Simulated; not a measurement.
# YGe2: a trial structure relaxed

Where does YGe2 go from the start given, Cu2Sb type (P4/nmm, No. 129)?

Program: an electronic-structure code. Level of theory: DFT PBE, scalar-relativistic, plane waves, PAW. These are calculated values, not measurements.

## (1) The starting structure

It takes space group P4/nmm (No. 129, tetragonal). The conventional cell has a = 4.377 Å, b = 4.377 Å, c = 6.678 Å, α = 90.00°, β = 90.00°, γ = 90.00°. Y (site symmetry 4mm) is surrounded by 9 Ge at 2.87 to 3.10 Å. Around Ge (site symmetry -4m2) lie 8 Ge at 2.84 to 3.09 Å and 4 Y at 2.97 Å. Around Ge (site symmetry 4mm) lie 4 Ge at 2.84 Å and 5 Y at 2.87 to 3.10 Å.

Coordinates:

```xyz
6
Lattice="4.3769 0.0000 0.0000 0.0000 4.3769 0.0000 0.0000 0.0000 6.6783" Properties=species:S:1:pos:R:3 pbc="T T T"
Y     0.0000    2.1885    4.6748
Y     2.1885    0.0000    2.0035
Ge    0.0000    0.0000    0.0000
Ge    2.1885    2.1885    0.0000
Ge    0.0000    2.1885    1.8032
Ge    2.1885    0.0000    4.8752
```

## (2) Probe: one point at the start

Input file input.yaml:

```yaml
crystal:
  lattice:
    - [4.3769445247, 0.0, 0.0]
    - [0.0, 4.3769445247, 0.0]
    - [0.0, 0.0, 6.678348973]
  atoms:
    - { symbol: "Y", position: [0.0, 0.5, 0.7] }
    - { symbol: "Y", position: [0.5, 0.0, 0.3] }
    - { symbol: Ge, position: [0.0, 0.0, 0.0] }
    - { symbol: Ge, position: [0.5, 0.5, 0.0] }
    - { symbol: Ge, position: [0.0, 0.5, 0.27] }
    - { symbol: Ge, position: [0.5, 0.0, 0.73] }
basis:
  ecutwfc: 420
kpoints:
  mp_grid: { grid: [4, 4, 4] }
hamiltonian:
  xc: pbe
scf:
  occupations: { method: gaussian, width: 0.1 }
  lower_state_search: "off"
output:
  forces: true
  stress: true
  eigenvalues: true
```

The run is started by

```bash
> dft run input.yaml --threads 1 --pin off --max-ram 2560MiB --backend cpu --events-out ev --progress --plain --runs-dir out
```

Log (excerpt; [...] marks lines left out):

```text
[...]
SCF converged after 8 iterations
Free energy (F): -24878.968527 eV
[...]
E sigma→0 (E₀):  -24878.956061 eV
Entropy (-TS):   -0.024931 eV (-4.155 meV/atom)
Fermi energy:    11.576852 eV
[...]
--- Forces (eV/Å), atoms counted from 1 ---
  atom   1  Y      0.00000000     0.00000000    -1.01058637
  atom   2  Y     -0.00000000     0.00000000     1.01058637
  atom   3  Ge    -0.00000000     0.00000000    -0.00000000
  atom   4  Ge     0.00000000     0.00000000     0.00000000
  atom   5  Ge    -0.00000000     0.00000000    -0.03462088
  atom   6  Ge     0.00000000     0.00000000     0.03462088
[...]
--- Stress (GPa, compression-positive) ---
        2.941430      -0.000000       0.000000
       -0.000000       2.941430       0.000000
        0.000000       0.000000       4.822166
  P = ⅓ Tr σ = 3.5683 GPa (35.683 kbar)
--- Band table (eV; the first three rows and the last of 18) ---
[...]
```

Wall time 6.2 s (1 thread of Arm Neoverse V2, shared host); peak memory 0.4 GiB.

From the probe: pressure 3.6 GPa, largest force 1.01 eV/Å, gap on this mesh none (metal). Stress or forces are large, so a loose relaxation on a coarse mesh comes first.

## (3) A loose first relaxation

Edit input.yaml of step 2 so:

```diff
@@ -25 +25,6 @@
   eigenvalues: true
+relax:
+  adjacent_minimum: "off"
+  f_tol: 0.04
+  max_steps: 70
+  cell: { stress_tol: 0.4 }
```

The run is started by

```bash
> dft run input.yaml --threads 1 --pin off --max-ram 2560MiB --backend cpu --events-out ev --progress --plain --runs-dir out
```

Log:

```text
Warning: RAYON_NUM_THREADS=1 ignored (pool sized by the plan → 1); use --threads N
Engine: dft, aarch64-unknown-linux-gnu
Pseudopotentials: kind: paw
Pseudopotential: Y, paw, valence charge 11, recommended cutoff 420 eV (normal), Y.paw
Pseudopotential: Ge, paw, valence charge 14, recommended cutoff 420 eV (normal), Ge.paw
Functional definition: PBE
  parameter kappa = 0.804
  parameter beta = 0.06672455060314922
  exchange = pbe_x(kappa = kappa, mu = beta*pi^2/3)
  correlation = pbe_c(beta = beta)
Crystal: 6 atoms, lattice volume = 127.941 Å³
Basis set: ecut = 420 eV, 2543 PW (Γ), exchange–correlation on 60×60×90 points (8 copies of the dense FFT grid, shifted against one another)
Bands: 47, of which v1, the nominal top of the filled ones, is band 39 counted from 1 (38 counted from 0)
Symmetry: 16 space group operations
Space group: P4/nmm (ITA 129), of the structure as read, at distance tolerance 5.0e-5 Å
k-points: 18 of 64
Non-local potential: Y, projectors of the file, l = 0: 3, l = 1: 2, l = 2: 2, l = 3: 1
Non-local potential: Ge, projectors of the file, l = 0: 2, l = 1: 2, l = 2: 3, l = 3: 1
PAW form: soft (Blöchl's): semilocal exchange-correlation on the pseudo side does not see the compensation charge
PAW one-centre angular grid: Y, 590 points (default); XC on 64 Gauss nodes
PAW one-centre angular grid: Ge, 590 points (default); XC on 64 Gauss nodes
Initial density: superposition of atomic densities (neutral atoms: chi_scale 0, normalization atom), corrected by the library's trained network
Initial wavefunctions: pseudopotential atomic-orbital guess
Functional: x = pbe(κ = 0.804, μ = 0.2195149727645171), c = pbe(β = 0.06672455060314922)
SCF iter   1: F=—  HF=-24878.971590 eV  |F-HF|=—  |Δ(HF+E_count)|=         —  Δρ=3.10e-3  dr2=2.01e-2  ethr=1.77e-3  ⟨swp⟩=5.7  Hψ=3210  notcnv=0
preconditioner: auto → Kerker (q_TF=auto, 2.512 Å⁻¹)  [metal: Δε(μ)=0.029 eV  Ē_g=20.328 eV  σ=0.100 eV  W_gap=0.16  n_scr=36 (ndim 8)  ℏωp=28.2 eV  f_vac=0.000  D(μ)=5.02/eV (n_scr^D=36)]
SCF iter   2: F=—  HF=-24878.969517 eV  |F-HF|=—  |Δ(HF+E_count)|=   2.07e-3  Δρ=1.96e-3  dr2=7.80e-3  ethr=2.57e-5  ⟨swp⟩=1.4  Hψ=1014  notcnv=0
SCF iter   3: F=—  HF=-24878.968458 eV  |F-HF|=—  |Δ(HF+E_count)|=   1.06e-3  Δρ=3.93e-4  dr2=3.13e-4  ethr=1.00e-5  ⟨swp⟩=2.0  Hψ=983  notcnv=0
SCF iter   4: F=—  HF=-24878.968412 eV  |F-HF|=—  |Δ(HF+E_count)|=   4.55e-5  Δρ=1.90e-4  dr2=1.47e-4  ethr=4.01e-7  ⟨swp⟩=2.0  Hψ=1444  notcnv=0
SCF iter   5: F=—  HF=-24878.968394 eV  |F-HF|=—  |Δ(HF+E_count)|=   1.86e-5  Δρ=9.18e-5  dr2=2.98e-5  ethr=1.88e-7  ⟨swp⟩=2.0  Hψ=936  notcnv=0
SCF iter   6: F=—  HF=-24878.968527 eV  |F-HF|=—  |Δ(HF+E_count)|=   1.33e-4  Δρ=2.51e-5  dr2=1.87e-6  ethr=3.83e-8  ⟨swp⟩=2.1  Hψ=946  notcnv=0
SCF iter   7: F=—  HF=-24878.968527 eV  |F-HF|=—  |Δ(HF+E_count)|=   2.29e-7  Δρ=9.01e-6  dr2=9.34e-8  ethr=1.28e-10  ⟨swp⟩=7.3  Hψ=3675  notcnv=0
SCF iter   8: F=-24878.968527 eV  HF=-24878.968527 eV  |F-HF|=2.34e-9  |Δ(HF+E_count)|=   8.51e-8  Δρ=2.85e-6  dr2=1.09e-8  ethr=1.20e-10  ⟨swp⟩=4.0  Hψ=2527  notcnv=0
SCF 1 converged in 8 iterations: F = -24878.968527 eV  dr2 = 1.09e-8
relax step   1: F+E_penalty+E_count = -24878.96852656 eV  Δ(F+E_penalty+E_count) = +0.000e0 eV  max|allowed force component| = 1.011e0 eV/Å  Δτ_max = 0.0000 Å  P = +3.568 GPa  Ω = 127.941 Å³  (8 SCF iters, dr2 threshold 1.00e-7 eV, accepted)
Crystal: 6 atoms, lattice volume = 134.636 Å³
Basis set: ecut = 420 eV, 2663 PW (Γ), exchange–correlation on 60×60×90 points (8 copies of the dense FFT grid, shifted against one another)
Initial density: handed on by an earlier stage of this run
Initial wavefunctions: those handed on with the density
iter 1 solved again at ethr=1.63e-3 eV; its pass at ethr=3.10e-3 eV (dr2=1.27e0 eV) is discarded
SCF iter   1: F=—  HF=-24879.398119 eV  |F-HF|=—  |Δ(HF+E_count)|=         —  Δρ=1.21e-2  dr2=1.27e0  ethr=1.63e-3  ⟨swp⟩=1.0  Hψ=4612  notcnv=0
preconditioner: auto → Kerker (q_TF=auto, 2.491 Å⁻¹)  [metal: Δε(μ)=0.013 eV  Ē_g=20.240 eV  σ=0.100 eV  W_gap=0.07  n_scr=36 (ndim 8)  ℏωp=27.5 eV  f_vac=0.000  D(μ)=5.48/eV (n_scr^D=36)]
SCF iter   2: F=—  HF=-24879.271061 eV  |F-HF|=—  |Δ(HF+E_count)|=   1.27e-1  Δρ=7.09e-3  dr2=4.62e-1  ethr=1.63e-3  ⟨swp⟩=1.4  Hψ=860  notcnv=0
preconditioner: auto → Resta (q_TF=auto, 2.491 Å⁻¹)  ε∞=2.9  [insulator: Δε(μ)=0.144 eV  Ē_g=20.215 eV  σ=0.100 eV  W_gap=0.59  n_scr=36 (ndim 8)  ℏωp=27.5 eV  f_vac=0.000  D(μ)=4.40/eV (n_scr^D=36)  ε∞_Penn≈2.9]
SCF iter   3: F=—  HF=-24879.191306 eV  |F-HF|=—  |Δ(HF+E_count)|=   7.98e-2  Δρ=1.87e-3  dr2=5.72e-3  ethr=5.93e-4  ⟨swp⟩=2.5  Hψ=1132  notcnv=0  defer=4
SCF iter   4: F=—  HF=-24879.187673 eV  |F-HF|=—  |Δ(HF+E_count)|=   3.63e-3  Δρ=6.00e-4  dr2=9.03e-4  ethr=7.34e-6  ⟨swp⟩=2.0  Hψ=1607  notcnv=0  defer=4
SCF iter   5: F=—  HF=-24879.187424 eV  |F-HF|=—  |Δ(HF+E_count)|=   2.49e-4  Δρ=1.92e-4  dr2=1.28e-4  ethr=1.16e-6  ⟨swp⟩=2.0  Hψ=1492  notcnv=0  defer=4
SCF iter   6: F=—  HF=-24879.187529 eV  |F-HF|=—  |Δ(HF+E_count)|=   1.04e-4  Δρ=5.06e-5  dr2=3.53e-6  ethr=1.64e-7  ⟨swp⟩=2.0  Hψ=961  notcnv=0  defer=4
SCF iter   7: F=-24879.187529 eV  HF=-24879.187529 eV  |F-HF|=4.71e-7  |Δ(HF+E_count)|=   5.39e-7  Δρ=1.73e-5  dr2=3.63e-7  ethr=7.69e-10  ⟨swp⟩=7.6  Hψ=3723  notcnv=0
SCF 2 converged in 7 iterations: F = -24879.187529 eV  dr2 = 3.63e-7
relax step   2: F+E_penalty+E_count = -24879.18752864 eV  Δ(F+E_penalty+E_count) = -2.190e-1 eV  max|allowed force component| = 4.049e-1 eV/Å  Δτ_max = 0.1966 Å  P = -0.582 GPa  Ω = 134.636 Å³  energy of the carried Pulay correction = -8.841e-4 eV  (7 SCF iters, dr2 threshold 6.00e-7 eV, accepted)
Crystal: 6 atoms, lattice volume = 132.999 Å³
Basis set: ecut = 420 eV, 2631 PW (Γ), exchange–correlation on 60×60×90 points (8 copies of the dense FFT grid, shifted against one another)
iter 1 solved again at ethr=5.99e-6 eV; its pass at ethr=3.10e-3 eV (dr2=4.67e-3 eV) is discarded
SCF iter   1: F=—  HF=-24879.224430 eV  |F-HF|=—  |Δ(HF+E_count)|=         —  Δρ=1.71e-3  dr2=4.57e-3  ethr=5.99e-6  ⟨swp⟩=1.9  Hψ=4133  notcnv=0
preconditioner: auto → Kerker (q_TF=auto, 2.496 Å⁻¹)  [metal: Δε(μ)=0.017 eV  Ē_g=20.250 eV  σ=0.100 eV  W_gap=0.10  n_scr=36 (ndim 8)  ℏωp=27.7 eV  f_vac=0.000  D(μ)=3.31/eV (n_scr^D=20)]
SCF iter   2: F=—  HF=-24879.223862 eV  |F-HF|=—  |Δ(HF+E_count)|=   5.68e-4  Δρ=1.07e-3  dr2=2.11e-3  ethr=5.86e-6  ⟨swp⟩=1.0  Hψ=846  notcnv=0
SCF iter   3: F=—  HF=-24879.223356 eV  |F-HF|=—  |Δ(HF+E_count)|=   5.05e-4  Δρ=1.61e-4  dr2=2.18e-5  ethr=2.70e-6  ⟨swp⟩=2.0  Hψ=1104  notcnv=0
SCF iter   4: F=—  HF=-24879.223451 eV  |F-HF|=—  |Δ(HF+E_count)|=   9.50e-5  Δρ=6.01e-5  dr2=3.92e-6  ethr=2.80e-8  ⟨swp⟩=2.0  Hψ=1523  notcnv=0
SCF iter   5: F=—  HF=-24879.223449 eV  |F-HF|=—  |Δ(HF+E_count)|=   2.75e-6  Δρ=2.20e-5  dr2=7.40e-7  ethr=5.03e-9  ⟨swp⟩=2.0  Hψ=1513  notcnv=0
SCF iter   6: F=-24879.223449 eV  HF=-24879.223449 eV  |F-HF|=9.07e-9  |Δ(HF+E_count)|=   7.98e-8  Δρ=5.98e-6  dr2=7.24e-8  ethr=7.69e-10  ⟨swp⟩=5.4  Hψ=3011  notcnv=0
SCF 3 converged in 6 iterations: F = -24879.223449 eV  dr2 = 7.24e-8
relax step   3: F+E_penalty+E_count = -24879.22344874 eV  Δ(F+E_penalty+E_count) = -3.592e-2 eV  max|allowed force component| = 7.284e-2 eV/Å  Δτ_max = 0.0334 Å  P = +0.132 GPa  Ω = 132.999 Å³  energy of the carried Pulay correction = -6.721e-4 eV  (6 SCF iters, dr2 threshold 6.00e-7 eV, accepted)
Crystal: 6 atoms, lattice volume = 133.297 Å³
iter 1 solved again at ethr=3.38e-6 eV; its pass at ethr=3.10e-3 eV (dr2=2.64e-3 eV) is discarded
SCF iter   1: F=—  HF=-24879.225225 eV  |F-HF|=—  |Δ(HF+E_count)|=         —  Δρ=5.79e-4  dr2=2.72e-3  ethr=3.38e-6  ⟨swp⟩=2.0  Hψ=3231  notcnv=0
preconditioner: auto → Kerker (q_TF=auto, 2.495 Å⁻¹)  [metal: Δε(μ)=0.016 eV  Ē_g=20.260 eV  σ=0.100 eV  W_gap=0.09  n_scr=36 (ndim 8)  ℏωp=27.7 eV  f_vac=0.000  D(μ)=3.30/eV (n_scr^D=20)]
SCF iter   2: F=—  HF=-24879.224959 eV  |F-HF|=—  |Δ(HF+E_count)|=   2.66e-4  Δρ=3.54e-4  dr2=1.10e-3  ethr=3.38e-6  ⟨swp⟩=1.1  Hψ=849  notcnv=0
SCF iter   3: F=—  HF=-24879.224782 eV  |F-HF|=—  |Δ(HF+E_count)|=   1.77e-4  Δρ=9.28e-5  dr2=1.62e-5  ethr=1.41e-6  ⟨swp⟩=2.0  Hψ=978  notcnv=0
SCF iter   4: F=—  HF=-24879.224850 eV  |F-HF|=—  |Δ(HF+E_count)|=   6.77e-5  Δρ=4.22e-5  dr2=3.78e-6  ethr=2.08e-8  ⟨swp⟩=2.0  Hψ=1521  notcnv=0
SCF iter   5: F=-24879.224848 eV  HF=-24879.224849 eV  |F-HF|=2.85e-7  |Δ(HF+E_count)|=   9.13e-7  Δρ=1.06e-5  dr2=4.58e-7  ethr=7.39e-10  ⟨swp⟩=3.6  Hψ=3601  notcnv=0
SCF 4 converged in 5 iterations: F = -24879.224848 eV  dr2 = 4.58e-7
relax step   4: F+E_penalty+E_count = -24879.22484846 eV  Δ(F+E_penalty+E_count) = -1.400e-3 eV  max|allowed force component| = 7.478e-3 eV/Å  Δτ_max = 0.0064 Å  P = -0.014 GPa  Ω = 133.297 Å³  energy of the carried Pulay correction = -7.109e-4 eV  (5 SCF iters, dr2 threshold 5.76e-7 eV, accepted)
Basis set: ecut = 420 eV, 2663 PW (Γ), exchange–correlation on 60×60×96 points (8 copies of the dense FFT grid, shifted against one another)
Initial wavefunctions: pseudopotential atomic-orbital guess (no wavefunctions were taken with the density)
iter 1 solved again at ethr=6.34e-8 eV; its pass at ethr=3.10e-3 eV (dr2=4.94e-5 eV) is discarded
SCF iter   1: F=—  HF=-24879.215982 eV  |F-HF|=—  |Δ(HF+E_count)|=         —  Δρ=1.15e-3  dr2=4.26e-5  ethr=6.34e-8  ⟨swp⟩=3.1  Hψ=5072  notcnv=0
preconditioner: auto → Kerker (q_TF=auto, 2.495 Å⁻¹)  [metal: Δε(μ)=0.022 eV  Ē_g=20.252 eV  σ=0.100 eV  W_gap=0.12  n_scr=36 (ndim 8)  ℏωp=27.7 eV  f_vac=0.000  D(μ)=3.39/eV (n_scr^D=20)]
SCF iter   2: F=—  HF=-24879.223263 eV  |F-HF|=—  |Δ(HF+E_count)|=   7.28e-3  Δρ=5.83e-4  dr2=9.87e-6  ethr=5.46e-8  ⟨swp⟩=2.0  Hψ=983  notcnv=0
SCF iter   3: F=—  HF=-24879.225635 eV  |F-HF|=—  |Δ(HF+E_count)|=   2.37e-3  Δρ=2.53e-5  dr2=5.58e-8  ethr=1.27e-8  ⟨swp⟩=2.0  Hψ=951  notcnv=0
SCF iter   4: F=—  HF=-24879.225638 eV  |F-HF|=—  |Δ(HF+E_count)|=   2.91e-6  Δρ=2.08e-6  dr2=1.23e-8  ethr=4.92e-12  ⟨swp⟩=4.9  Hψ=2868  notcnv=0
SCF iter   5: F=-24879.225638 eV  HF=-24879.225638 eV  |F-HF|=3.54e-9  |Δ(HF+E_count)|=   1.36e-9  Δρ=1.05e-6  dr2=1.74e-9  ethr=4.92e-12  ⟨swp⟩=4.0  Hψ=2572  notcnv=0
SCF 5 converged in 5 iterations: F = -24879.225638 eV  dr2 = 1.74e-9
relax step   5: F+E_penalty+E_count = -24879.22563764 eV  Δ(F+E_penalty+E_count) = -7.892e-4 eV  max|allowed force component| = 7.470e-3 eV/Å  Δτ_max = 0.0000 Å  P = -0.010 GPa  Ω = 133.297 Å³  stress off target by 3.45e-2 GPa  SCF on the basis re-selected at this cell (its energy is not comparable with the rows above)  (5 SCF iters)
basis re-selected at this cell: Δ(F+E_penalty+E_count) = -7.892e-4 eV, ΔP = +0.005 GPa vs the last step (what re-selecting the basis moved, of the pressure what is left beyond the Pulay correction that the steps carried, after the strain that the cell walked since its last selection, with what the two solves' SCF thresholds leave and, on support functions, any second-order correction that the steps lacked; it is no measure of the basis error at this ecutwfc). The dense FFT grid was sized anew with the basis: this SCF ran on 30×30×48 points, the steps before it on 30×30×45, so part of this shift can come from that change (see relax.cell in the input reference). This SCF's stress stands 3.45e-2 GPa from its target on what of the cell is left free (relax.cell.stress_tol is 4.00e-1 GPa) and its largest allowed force component is 7.47e-3 eV/Å (relax.f_tol is 4.00e-2 eV/Å): within both
SCF converged after 5 iterations
Free energy (F): -24879.225638 eV
Harris-Foulkes:  -24879.225638 eV  (|F-HF|=3.54e-9)
Internal energy: -24879.208634 eV  (E = F + TS)
E sigma→0 (E₀):  -24879.217136 eV
Entropy (-TS):   -0.017004 eV (-2.834 meV/atom)
Fermi energy:    10.966141 eV
--- Per-component energies (eV) ---
  E_band       = -665.181551
  E_kinetic    = 1054.610119
  E_local      = -10779.298754  (includes V_loc(G=0)·N_el)
  E_nonlocal   = 1764.848415
  E_hartree    = 4647.569245
  E_xc         = -650.938662
  E_vxc        = -659.030752  (∫ρ·V_xc dr)
  E_paw        = -13720.997339  (= ΣΔE_a)
  E_vpaw       = -1341.452979  (= ΣTr[D̂ρ^β])
  E_aug_tail   = 0.001193  (compensation charges beyond the density's cutoff)
  E_ewald      = -7195.002851
  E_smearing   = -0.017004  (= −TS)
  E_closure    = -0.000000  (closes the sum)
  Σ components = -24879.225638   (vs F -24879.225638, Δ=0.00e0)
--- Forces (eV/Å), atoms counted from 1 ---
  atom   1  Y      0.00000000     0.00000000    -0.00004661
  atom   2  Y     -0.00000000    -0.00000000     0.00004661
  atom   3  Ge    -0.00000000     0.00000000    -0.00000000
  atom   4  Ge     0.00000000    -0.00000000     0.00000000
  atom   5  Ge    -0.00000000    -0.00000000    -0.00747044
  atom   6  Ge     0.00000000     0.00000000     0.00747044
  max |Σ_I F_I| component: 5.46e-17 eV/Å
--- Stress (GPa, compression-positive) ---
       -0.032207       0.000000      -0.000000
        0.000000      -0.032207       0.000000
       -0.000000       0.000000       0.034501
  P = ⅓ Tr σ = -0.0100 GPa (-0.100 kbar)
--- Band table (eV; the first three rows and the last of 18) ---
  k-point 0: bands = ["-31.8566", "-31.8426", "-13.5478", "-13.5475", "-13.5425", "-13.5425", "-13.5400", "-13.5207", "-13.5207", "-13.4924", "-13.4890", "-13.4729", "-13.4646", "-13.4527", "-13.4327", "-13.4292", "-13.4286", "-13.4133", "-13.4133", "-13.4131", "-13.4131", "-13.3891", "-11.9306", "-11.8669", "-11.8669", "-11.8490", "-11.8005", "-11.8005", "-0.9771", "1.9976", "4.4428", "4.9606", "7.4104", "7.4104", "8.9829", "9.9886", "10.4136", "10.4136", "10.8011", "11.0839", "11.4072", "11.5241", "11.5241", "12.5627", "12.8651", "13.3148", "13.3148"]
  k-point 1: bands = ["-31.8565", "-31.8427", "-13.5571", "-13.5475", "-13.5422", "-13.5422", "-13.5344", "-13.5194", "-13.5194", "-13.4924", "-13.4866", "-13.4727", "-13.4648", "-13.4526", "-13.4327", "-13.4293", "-13.4288", "-13.4151", "-13.4151", "-13.4132", "-13.4132", "-13.3890", "-11.9225", "-11.8642", "-11.8642", "-11.8561", "-11.8028", "-11.8028", "-0.8972", "1.7946", "4.5721", "4.9739", "7.3598", "7.3598", "8.7484", "9.6165", "10.3949", "10.4328", "10.4328", "11.7367", "11.7367", "12.0964", "12.1669", "12.6202", "13.0794", "13.5543", "13.7009"]
  k-point 2: bands = ["-31.8565", "-31.8427", "-13.5627", "-13.5475", "-13.5419", "-13.5419", "-13.5326", "-13.5181", "-13.5181", "-13.4925", "-13.4839", "-13.4726", "-13.4650", "-13.4525", "-13.4327", "-13.4294", "-13.4290", "-13.4166", "-13.4166", "-13.4136", "-13.4136", "-13.3890", "-11.9121", "-11.8654", "-11.8613", "-11.8613", "-11.8054", "-11.8054", "-0.8081", "1.5934", "4.7048", "4.9875", "7.3123", "7.3123", "8.3884", "9.3726", "10.4220", "10.4220", "10.7412", "12.1295", "12.1295", "12.5048", "12.6911", "13.1196", "13.1230", "13.4391", "13.7796"]
  k-point 17: bands = ["-31.8466", "-31.8466", "-13.5424", "-13.5424", "-13.5226", "-13.5226", "-13.5177", "-13.5177", "-13.4937", "-13.4937", "-13.4905", "-13.4905", "-13.4740", "-13.4740", "-13.4437", "-13.4437", "-13.4404", "-13.4404", "-13.4136", "-13.4136", "-13.3926", "-13.3926", "-11.9192", "-11.9192", "-11.8709", "-11.8709", "-11.8356", "-11.8356", "2.2398", "2.2398", "2.3531", "2.3531", "6.5820", "6.5820", "7.4383", "7.4383", "10.4381", "10.4381", "11.8285", "11.8285", "12.6520", "12.6520", "13.7522", "13.7522", "14.1424", "14.1424", "15.2801"]
--- Relaxed structure (4 steps of the walk, 4 accepted, 1 SCFs on fresh bases) ---
  F+E_penalty+E_count = -24879.22563764 eV   max|allowed force component| = 7.470e-3 eV/Å   (the final SCF, on the basis selected at the relaxed cell)
  cell:  # Å, volume = 133.2971 Å³
    - [4.385892090529021, 1.1501306199655325e-34, -2.1747924450257344e-33]
    - [7.841799681583176e-34, 4.385892090529021, -3.032162543545495e-33]
    - [-2.5525398456114265e-33, -4.626478470170711e-33, 6.929545525740705]
  atoms:
    - { symbol: Y, position: [-4.6192616671103324e-33, 0.5, 0.6729552399556143] }
    - { symbol: Y, position: [0.5, -5.4635442619522925e-34, 0.3270447600443854] }
    - { symbol: Ge, position: [1.8049863509704794e-33, 1.5767275386842181e-34, -8.44198366949373e-19] }
    - { symbol: Ge, position: [0.5, 0.5, -8.441983669493731e-19] }
    - { symbol: Ge, position: [2.278004612575745e-33, 0.5, 0.2558350187867065] }
    - { symbol: Ge, position: [0.5, 1.246714798029381e-34, 0.7441649812132936] }
```

Run time: 33 s. Hardware: 1 thread of Arm Neoverse V2, shared host; peak memory 0.42 GiB.

The steps of the relaxation:

| step | E - E(step 1) (eV/cell) | largest force component (eV/Å) | pressure (GPa) | volume (Å³) |
| --- | --- | --- | --- | --- |
| 1 | 0.0000 | 1.0106 | 3.57 | 127.94 |
| 2 | -0.2190 | 0.4049 | -0.58 | 134.64 |
| 3 | -0.2549 | 0.0728 | 0.13 | 133.00 |
| 4 | -0.2563 | 0.0075 | -0.01 | 133.30 |
| 5 | -0.2571 | 0.0075 | -0.01 | 133.30 |

Step 1 is the start. Step 5 repeats the geometry before it on a plane-wave basis chosen anew for that cell, so its energy need not be comparable with the rows above.

|  | before | after | change |
| --- | --- | --- | --- |
| a (Å) | 4.377 | 4.386 | +0.2 % |
| b (Å) | 4.377 | 4.386 | +0.2 % |
| c (Å) | 6.678 | 6.930 | +3.8 % |
| volume (Å³/atom) | 21.32 | 22.22 | +4.2 % |
| shortest distance (Å) | 2.836 | 2.820 | -0.6 % |
| space group (0.01 Å) | P4/nmm | P4/nmm | same |

Forces and stress were held to the start's 16 operations: a distortion of lower symmetry was not tested.

(Part 1 of 3 ends here.)
